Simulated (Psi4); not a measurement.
# HfHCl3O (SMILES Cl[Hf](Cl)(Cl)O): CCSD/def2-SVP (core potential)

Aim: the energy change on altering one bond length of HfHCl3O at CCSD/def2-SVP (core potential), from 2 runs. Input form: a Python script.

Program for the calculation: Psi4 1.11.

## (1) The system as given

HfHCl3O: 6 atoms, total charge 0, spin state singlet. As SMILES, `Cl[Hf](Cl)(Cl)O`. The coordinates come from a PBE0-D4/def2-TZVP relaxation.

Bond lengths: Cl1–Hf2 2.337 Å, Hf2–Cl3 2.337 Å, Hf2–Cl4 2.337 Å, Hf2–O5 1.881 Å, O5–H6 0.953 Å. Angles: Cl1–Hf2–Cl3 109.7°, Cl1–Hf2–Cl4 109.7°, Cl1–Hf2–O5 109.2°, Cl3–Hf2–Cl4 109.7°, Cl3–Hf2–O5 109.2°, Cl4–Hf2–O5 109.2°, Hf2–O5–H6 179.9°.

## (2) The energy at CCSD/def2-SVP (core potential)

The input, cl3hhfo.xyz:

```xyz
6
Cl3HHfO
Cl     0.876760    -0.101050    -2.336560
Hf    -0.022850    -0.350510    -0.194310
Cl    -2.262380    -0.999350    -0.349730
Cl     1.185990    -1.965090     0.985740
O      0.084060     1.291990     0.717110
H      0.138420     2.124020     1.177740
```

The input, cl3hhfo.py:

```python
import psi4

psi4.set_memory(2200000000)
psi4.set_num_threads(1)
psi4.set_output_file('psi4.out', False)

with open('cl3hhfo.xyz') as f:
    atoms = ''.join(f.readlines()[2:])
mol = psi4.geometry('0 1\n' + atoms + 'symmetry c1\nno_reorient\nno_com')

psi4.set_options({
    'puream': True,
    'e_convergence': 1e-09,
    'd_convergence': 1e-08,
    'scf_type': 'pk',
    'num_frozen_docc': 16,
})

energy_value, wavefunction = psi4.energy("ccsd/def2-SVP", return_wfn=True)
print(f'total energy {energy_value:.8f} hartree = {energy_value * 27.211386:.5f} eV')
for k, v in sorted(psi4.core.scalar_variables().items()):
    print(f'{k:45s} {v:18.10f}')
```

On the command line:

```console
$ python cl3hhfo.py
```

psi4.out:

```text
Psi4 1.11 release

   => Loading Basis Set <=

    Name: DEF2-SVP
    Role: ORBITAL
    Keyword: BASIS

    !!!  WARNING: ECP capability is in beta. Please check occupations closely.  !!!

         ---------------------------------------------------------
                                   SCF
                              RHF Reference
                        1 Threads,   2098 MiB Core
         ---------------------------------------------------------

  ==> Geometry <==

    Molecular point group: c1
    Full point group: C1

    Geometry (in Angstrom), charge = 0, multiplicity = 1:

       Center              X                  Y                   Z               Mass
    ------------   -----------------  -----------------  -----------------  -----------------
         CL           0.876760000000    -0.101050000000    -2.336560000000    34.968852682000
         HF          -0.022850000000    -0.350510000000    -0.194310000000   179.946557000000
         CL          -2.262380000000    -0.999350000000    -0.349730000000    34.968852682000
         CL           1.185990000000    -1.965090000000     0.985740000000    34.968852682000
         O            0.084060000000     1.291990000000     0.717110000000    15.994914619570
         H            0.138420000000     2.124020000000     1.177740000000     1.007825032230

  Running in c1 symmetry.

  Rotational constants: A =      0.03594  B =      0.03593  C =      0.03300 [cm^-1]
  Rotational constants: A =   1077.32152  B =   1077.26357  C =    989.33935 [MHz]
  Nuclear repulsion =  361.304236897644159

  Charge       = 0
  Multiplicity = 1
  Electrons    = 72
  Nalpha       = 36
  Nbeta        = 36

  ==> Algorithm <==

  SCF Algorithm Type is PK.
  DIIS enabled.
  MOM disabled.
  Fractional occupation disabled.
  Guess Type is SAD.
  Energy threshold   = 1.00e-09
  Density threshold  = 1.00e-08
  Integral threshold = 1.00e-12

  ==> Primary Basis <==

  Basis Set: DEF2-SVP
    Blend: DEF2-SVP
    Number of shells: 45
    Number of basis functions: 105
    Number of Cartesian functions: 114
    Spherical Harmonics?: true
    Max angular momentum: 3

  Core potential: DEF2-SVP
    Number of shells: 4
    Number of ECP primitives: 10
    Number of ECP core electrons: 60
    Max angular momentum: 3

  ==> Integral Setup <==

  Using in-core PK algorithm.
   Calculation information:
      Number of atoms:                   6
      Number of AO shells:              45
      Number of primitives:             90
      Number of atomic orbitals:       114
      Number of basis functions:       105

      Integral cutoff                 1.00e-12
      Number of threads:                 1

  Performing in-core PK
  Using 30974790 doubles for integral storage.
  We computed 390676 shell quartets total.
  Whereas there are 536130 unique shell quartets.

  ==> DiskJK: Disk-Based J/K Matrices <==

    J tasked:                  Yes
    K tasked:                  Yes
    wK tasked:                  No
    Memory [MiB]:             1573
    Schwarz Cutoff:          1E-12

  Minimum eigenvalue in the overlap matrix is 9.2969802208E-03.
  Reciprocal condition number of the overlap matrix is 2.2899517693E-03.
    Using symmetric orthogonalization.

  ==> Pre-Iterations <==

  SCF Guess: Superposition of Atomic Densities via on-the-fly atomic UHF (no occupation information).

   -------------------------
    Irrep   Nso     Nmo
   -------------------------
     A        105     105
   -------------------------
    Total     105     105
   -------------------------

  ==> Iterations <==

                        Total Energy        Delta E     RMS |[F,P]|

   @RHF iter SAD: -1500.22493809455796   -1.50022e+03   0.00000e+00
   @RHF iter   1: -1501.08756399636513   -8.62626e-01   5.58841e-03 DIIS/ADIIS
   @RHF iter   2: -1501.17455230153860   -8.69883e-02   4.25263e-03 DIIS/ADIIS
   @RHF iter   3: -1501.25535401681873   -8.08017e-02   3.73733e-04 DIIS/ADIIS
   @RHF iter   4: -1501.25650279390743   -1.14878e-03   1.08110e-04 DIIS/ADIIS
   @RHF iter   5: -1501.25661927228407   -1.16478e-04   3.21975e-05 DIIS
   @RHF iter   6: -1501.25663156370206   -1.22914e-05   1.18114e-05 DIIS
   @RHF iter   7: -1501.25663368591086   -2.12221e-06   3.07230e-06 DIIS
   @RHF iter   8: -1501.25663387162876   -1.85718e-07   7.57265e-07 DIIS
   @RHF iter   9: -1501.25663388076850   -9.13974e-09   1.72102e-07 DIIS
   @RHF iter  10: -1501.25663388119733   -4.28827e-10   4.23649e-08 DIIS
   @RHF iter  11: -1501.25663388122211   -2.47837e-11   1.29999e-08 DIIS
   @RHF iter  12: -1501.25663388123166   -9.54969e-12   3.50924e-09 DIIS
  Energy and wave function converged.

  ==> Post-Iterations <==

    Orbital Energies [Eh]
    ---------------------

    Doubly Occupied:

       1A   -104.793635     2A   -104.793611     3A   -104.793608
       4A    -20.590991     5A    -10.557958     6A    -10.557955
       7A    -10.557952     8A     -8.031891     9A     -8.031883
      10A     -8.031880    11A     -8.030286    12A     -8.030283
      13A     -8.030270    14A     -8.030234    15A     -8.030231
      16A     -8.030228    17A     -2.998620    18A     -1.692866
      19A     -1.674538    20A     -1.674537    21A     -1.310775
      22A     -1.085757    23A     -1.073066    24A     -1.073064
      25A     -0.738126    26A     -0.567450    27A     -0.567450
      28A     -0.540960    29A     -0.517856    30A     -0.517854
      31A     -0.493772    32A     -0.493771    33A     -0.487921
      34A     -0.470743    35A     -0.470742    36A     -0.461954

    Virtual:

      37A      0.072401    38A      0.084439    39A      0.084445
      40A      0.097117    41A      0.108387    42A      0.108391
      43A      0.129204    44A      0.135913    45A      0.135924
      46A      0.242823    47A      0.269238    48A      0.284612
      49A      0.284621    50A      0.317976    51A      0.319558
      52A      0.319563    53A      0.666930    54A      0.666940
      55A      0.689907    56A      0.723912    57A      0.780312
      58A      0.793810    59A      0.793822    60A      0.837231
      61A      0.837233    62A      0.872758    63A      0.882539
      64A      0.882544    65A      0.883047    66A      1.025938
      67A      1.030589    68A      1.030591    69A      1.043821
      70A      1.043822    71A      1.058015    72A      1.081059
      73A      1.081069    74A      1.085819    75A      1.143534
      76A      1.149935    77A      1.149938    78A      1.206847
      79A      1.249560    80A      1.249571    81A      1.267155
      82A      1.267174    83A      1.300841    84A      1.338178
      85A      1.356756    86A      1.356757    87A      1.366364
      88A      1.417055    89A      1.417096    90A      1.426426
      91A      1.496159    92A      1.643622    93A      1.643662
      94A      1.793911    95A      1.844794    96A      1.844824
      97A      2.050661    98A      2.636859    99A      2.957594
     100A      2.957596   101A      3.349185   102A      3.349191
     103A      4.126034   104A     71.961900   105A    706.932993

    Final Occupation by Irrep:
              A
    DOCC [    36 ]
    NA   [    36 ]
    NB   [    36 ]

  @RHF Final Energy: -1501.25663388123166

   => Energetics <=

    Nuclear Repulsion Energy =            361.3042368976441594
    One-Electron Energy =               -2809.4522993942305220
    Two-Electron Energy =                 946.8914286153543571
    Total Energy =                      -1501.2566338812316644

Computation Completed

Properties will be evaluated at   0.000000,   0.000000,   0.000000 [a0]

Properties computed using the SCF density matrix

 Multipole Moments:

 ------------------------------------------------------------------------------------
     Multipole            Electronic (a.u.)      Nuclear  (a.u.)        Total (a.u.)
 ------------------------------------------------------------------------------------

 L = 1.  Multiply by 2.5417464519 to convert [e a0] to [Debye]
 Dipole X            :          5.4679486           -5.3989664            0.0689822
 Dipole Y            :         83.9402024          -82.8824619            1.0577405
 Dipole Z            :         46.5565127          -45.9703281            0.5861846
 Magnitude           :                                                    1.2112745

 ------------------------------------------------------------------------------------

	total time  =          3 seconds =       0.05 minutes
 MINTS: Wrapper to libmints.

   Calculation information:
      Number of threads:                 1
      Number of atoms:                   6
      Number of AO shells:              45
      Number of SO shells:              45
      Number of primitives:             90
      Number of atomic orbitals:       114
      Number of basis functions:       105

      Number of irreps:                  1
      Integral cutoff                 1.00e-12
      Number of functions per irrep: [ 105 ]

 OEINTS: Overlap, kinetic, potential, dipole, and quadrupole integrals
         stored in file 35.

      Computing two-electron integrals...done
      Computed 11715945 non-zero two-electron integrals.
        Stored in file 33.

	Wfn Parameters:
	--------------------
	Wavefunction         = CCSD
	Number of irreps     = 1
	Number of MOs        = 105
	Number of active MOs = 89
	AO-Basis             = NONE
	Semicanonical        = false
	Reference            = RHF
	Print Level          = 1

	IRREP	# MOs	# FZDC	# DOCC	# SOCC	# VIRT	# FZVR
	-----	-----	------	------	------	------	------
	 A	   105	    16	    20	    0	    69	    0
	Transforming integrals...
	IWL integrals will be deleted.
	(OO|OO)...
	Presorting SO-basis two-electron integrals.
	Sorting File: SO Ints (nn|nn) nbuckets = 1
	Constructing frozen core operators
	Starting first half-transformation.
	Sorting half-transformed integrals.
	First half integral transformation complete.
	Starting second half-transformation.
	Two-electron integral transformation complete.
	(OO|OV)...
	Starting second half-transformation.
	Two-electron integral transformation complete.
	(OO|VV)...
	Starting second half-transformation.
	Two-electron integral transformation complete.
	(OV|OO)...
	Starting first half-transformation.
	Sorting half-transformed integrals.
	First half integral transformation complete.
	Starting second half-transformation.
	Two-electron integral transformation complete.
	(OV|OV)...
	Starting second half-transformation.
	Two-electron integral transformation complete.
	(OV|VV)...
	Starting second half-transformation.
	Two-electron integral transformation complete.
	(VV|OO)...
	Starting first half-transformation.
	Sorting half-transformed integrals.
	First half integral transformation complete.
	Starting second half-transformation.
	Two-electron integral transformation complete.
	(VV|OV)...
	Starting second half-transformation.
	Two-electron integral transformation complete.
	(VV|VV)...
	Starting second half-transformation.
	Two-electron integral transformation complete.
	Frozen core energy     =  -1629.02364989293665

	Size of irrep 0 of <ab|cd> integrals:     22.667 (MW) /    181.337 (MB)
	Total:                                    22.667 (MW) /    181.337 (MB)

	Size of irrep 0 of <ia|bc> integrals:      6.570 (MW) /     52.561 (MB)
	Total:                                     6.570 (MW) /     52.561 (MB)

	Size of irrep 0 of tijab amplitudes:       1.904 (MW) /     15.235 (MB)
	Total:                                     1.904 (MW) /     15.235 (MB)

	Nuclear Rep. energy          =    361.30423689764416
	SCF energy                   =  -1501.25663388123166
	One-electron energy          =   -429.25079501080620
	Two-electron energy          =    195.71357412487512
	Reference energy             =  -1501.25663388122348

	total time  =         10 seconds =       0.17 minutes
            **************************
            *                        *
            *        CCENERGY        *
            *                        *
            **************************

    Nuclear Rep. energy (wfn)     =  361.304236897644159
    SCF energy          (wfn)     = -1501.256633881231664
    Reference energy    (file100) = -1501.256633881223479

    Input parameters:
    -----------------
    Wave function   =     CCSD
    Reference wfn   =     RHF
    Brueckner       =     No
    Memory (Mbytes) =     2200.0
    Maxiter         =     50
    R_Convergence   =     1.0e-07
    E_Convergence   =     1.0e-09
    Restart         =     Yes
    DIIS            =     Yes
    AO Basis        =     NONE
    ABCD            =     NEW
    Cache Level     =     2
    Cache Type      =     LOW
    Print Level     =     1
    Num. of threads =     1
    # Amps to Print =     10
    Print MP2 Amps? =     No
    Analyze T2 Amps =     No
    Print Pair Ener =     No
    Local CC        =     No
    SCS-MP2         =     False
    SCSN-MP2        =     False
    SCS-CCSD        =     False

MP2 correlation energy -0.7996595117654826
                Solving CC Amplitude Equations
                ------------------------------
  Iter             Energy              RMS        T1Diag      D1Diag    New D1Diag    D2Diag
  ----     ---------------------    ---------   ----------  ----------  ----------   --------
     0        -0.799659511765483    0.000e+00    0.000000    0.000000    0.000000    0.117306
     1        -0.808032366901236    1.020e-01    0.013180    0.040367    0.040367    0.119232
     2        -0.825024797455661    3.993e-02    0.011691    0.034110    0.034110    0.123465
     3        -0.830642542935758    1.683e-02    0.014152    0.042369    0.042369    0.125273
     4        -0.830489073327673    3.592e-03    0.014714    0.044121    0.044121    0.125369
     5        -0.830396484046522    1.394e-03    0.014862    0.044852    0.044852    0.125367
     6        -0.830413715473564    4.614e-04    0.014921    0.045125    0.045125    0.125339
     7        -0.830407237739841    1.706e-04    0.014930    0.045206    0.045206    0.125330
     8        -0.830405112585572    5.074e-05    0.014929    0.045221    0.045221    0.125327
     9        -0.830407047755821    1.559e-05    0.014930    0.045226    0.045226    0.125327
    10        -0.830406354911005    5.188e-06    0.014930    0.045226    0.045226    0.125327
    11        -0.830406292952731    1.913e-06    0.014929    0.045225    0.045225    0.125327
    12        -0.830406265240868    7.525e-07    0.014929    0.045226    0.045226    0.125327
    13        -0.830406280928779    2.849e-07    0.014929    0.045226    0.045226    0.125327
    14        -0.830406282554344    1.154e-07    0.014929    0.045226    0.045226    0.125327
    15        -0.830406286861982    4.238e-08    0.014929    0.045226    0.045226    0.125327
    16        -0.830406286433436    1.544e-08    0.014929    0.045226    0.045226    0.125327
    17        -0.830406286035976    5.539e-09    0.014929    0.045226    0.045226    0.125327

    Iterations converged.

    Largest TIA Amplitudes:
              9   5        -0.0356914298
             10   4        -0.0356863969
             13   1        -0.0247800600
             12   2         0.0247797719
             15   1        -0.0238721389
             14   2        -0.0238696847
             10   8         0.0188383000
              9   7         0.0188319155
             16   3        -0.0176780477
             11   0         0.0131774573

    Largest TIjAb Amplitudes:
      9   9   5   5        -0.0248655140
     10  10   4   4        -0.0248602952
      8   8  25  25        -0.0223166758
      8   8   9   9        -0.0182084220
      9  10   5   4        -0.0175857616
     10   9   4   5        -0.0175857616
      8   8   9  25         0.0163778184
      8   8  25   9         0.0163778184
      8   8  25  28         0.0152629193
      8   8  28  25         0.0152629193

    SCF energy       (wfn)                    = -1501.256633881231664
    Reference energy (file100)                = -1501.256633881223479

    Opposite-spin MP2 correlation energy      =   -0.569988891860642
    Same-spin MP2 correlation energy          =   -0.229670619904841
    Singles MP2 correlation energy            =   -0.000000000000000
    MP2 correlation energy                    =   -0.799659511765483
      * MP2 total energy                      = -1502.056293392988891

    Opposite-spin CCSD correlation energy     =   -0.618237946023253
    Same-spin CCSD correlation energy         =   -0.212168340012723
    Singles CCSD correlation energy           =    0.000000000000000
    CCSD correlation energy                   =   -0.830406286035976
      * CCSD total energy                     = -1502.087040167259374
```

On the terminal:

```text
total energy -1502.08704017 hartree = -40873.87026 eV
CC D1 DIAGNOSTIC                                    0.0452256404
CC D2 DIAGNOSTIC                                    0.1253273000
CC NEW D1 DIAGNOSTIC                                0.0452256404
CC T1 DIAGNOSTIC                                    0.0149293703
CCSD CORRELATION ENERGY                            -0.8304062860
CCSD DOUBLES ENERGY                                -0.8304062860
CCSD ITERATIONS                                    17.0000000000
CCSD OPPOSITE-SPIN CORRELATION ENERGY              -0.6182379460
CCSD SAME-SPIN CORRELATION ENERGY                  -0.2121683400
CCSD SINGLES ENERGY                                 0.0000000000
CCSD TOTAL ENERGY                               -1502.0870401673
CURRENT CORRELATION ENERGY                         -0.8304062860
CURRENT ENERGY                                  -1502.0870401673
CURRENT REFERENCE ENERGY                        -1501.2566338812
DD SOLVATION ENERGY                                 0.0000000000
HF KINETIC ENERGY                                1469.8058196493
HF POTENTIAL ENERGY                             -2971.0624535305
HF TOTAL ENERGY                                 -1501.2566338812
HF VIRIAL RATIO                                     2.0213979383
MP2 CORRELATION ENERGY                             -0.7996595118
MP2 DOUBLES ENERGY                                 -0.7996595118
MP2 OPPOSITE-SPIN CORRELATION ENERGY               -0.5699888919
MP2 SAME-SPIN CORRELATION ENERGY                   -0.2296706199
MP2 SINGLES ENERGY                                 -0.0000000000
MP2 TOTAL ENERGY                                -1502.0562933930
NUCLEAR REPULSION ENERGY                          361.3042368976
ONE-ELECTRON ENERGY                             -2809.4522993942
PCM POLARIZATION ENERGY                             0.0000000000
PE ENERGY                                           0.0000000000
SCF ITERATION ENERGY                            -1501.2566338812
SCF ITERATIONS                                     12.0000000000
SCF TOTAL ENERGY                                -1501.2566338812
TWO-ELECTRON ENERGY                               946.8914286154
```

It took 64 s on 1 thread of AMD EPYC 7R43 (Zen 3), shared host; peak memory 0.86 GiB.

(Continued in part 2 of 2.)
